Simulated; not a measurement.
# Co3Sn2S2: the cost of one run

Program: an electronic-structure code. Level of theory: DFT PBE, scalar-relativistic, plane waves, PAW. These are calculated values, not measurements.

These runs use a low cutoff (300 eV) and a coarse mesh on purpose, to show what cheap settings give: their numbers aren't properties of the material.

### 1 The structure to begin with

It takes space group R-3m (No. 166, trigonal). The conventional cell has a = 5.392 Å, b = 5.392 Å, c = 13.214 Å, α = 90.00°, β = 90.00°, γ = 120.00°. Co (site symmetry 2/m) has 2 S at 2.16 Å as nearest neighbours. Sn (site symmetry -3m) is surrounded by 6 Co at 2.70 Å and 2 S at 2.90 Å. Around Sn (site symmetry -3m) lie 6 Co at 2.70 Å. S (site symmetry 3m) has 3 Co at 2.16 Å and 1 Sn at 2.90 Å as nearest neighbours.

Coordinates:

```
Co Sn S
1.0
     2.69624    1.55668    4.40469
    -2.69624    1.55668    4.40469
     0.00000   -3.11335    4.40469
Co Sn S
3 2 2
Cartesian
  0.0000 -1.5567 2.2023
  1.3481 0.7783 2.2023
  -1.3481 0.7783 2.2023
  0.0000 0.0000 6.6070
  0.0000 0.0000 0.0000
  0.0000 0.0000 3.7055
  0.0000 0.0000 9.5085
```

An earlier run at PBE left this cell at 15.846 Å³/atom and 0.00 GPa (4×4×4 mesh).

Volume factors to run: 0.980, 1.020, 0.960, 1.040.

### 2 Scaling the volume by 0.980

The input, input.yaml:

```yaml
crystal:
  lattice:
    - [2.6781459084, 1.5462282611, 4.3751246932]
    - [-2.6781459084, 1.5462282611, 4.3751246932]
    - [0.0, -3.0924565223, 4.3751246932]
  atoms:
    - { symbol: Co, position: [0.0, 0.0, 0.5], spin: 0.4 }
    - { symbol: Co, position: [0.5, 0.0, 0.0], spin: 0.4 }
    - { symbol: Co, position: [0.0, 0.5, 0.0], spin: 0.4 }
    - { symbol: Sn, position: [0.5, 0.5, 0.5] }
    - { symbol: Sn, position: [0.0, 0.0, 0.0] }
    - { symbol: S, position: [0.2804230848, 0.2804230848, 0.2804230848] }
    - { symbol: S, position: [0.7195769152, 0.7195769152, 0.7195769152] }
basis:
  ecutwfc: 300
  ecutrho_ratio: 4
kpoints:
  mp_grid: { grid: [4, 4, 4] }
hamiltonian:
  xc: pbe
scf:
  occupations: { method: gaussian, width: 0.05 }
output:
  forces: true
  stress: true
  eigenvalues: true
  populations: true
magnetization:
  spin_polarized: true
relax:
  f_tol: 0.01
  max_steps: 40
  cell: { stress_tol: 0.1, fix: [volume] }
```

Started as:

```
> dft run input.yaml --threads 1 --pin off --max-ram 2560MiB --backend cpu --events-out ev --progress --plain --runs-dir out
```

Q: Estimate wall time and peak memory on 1 thread of Arm Neoverse V2, shared host.

About 64 s, with a peak of 0.43 GiB.
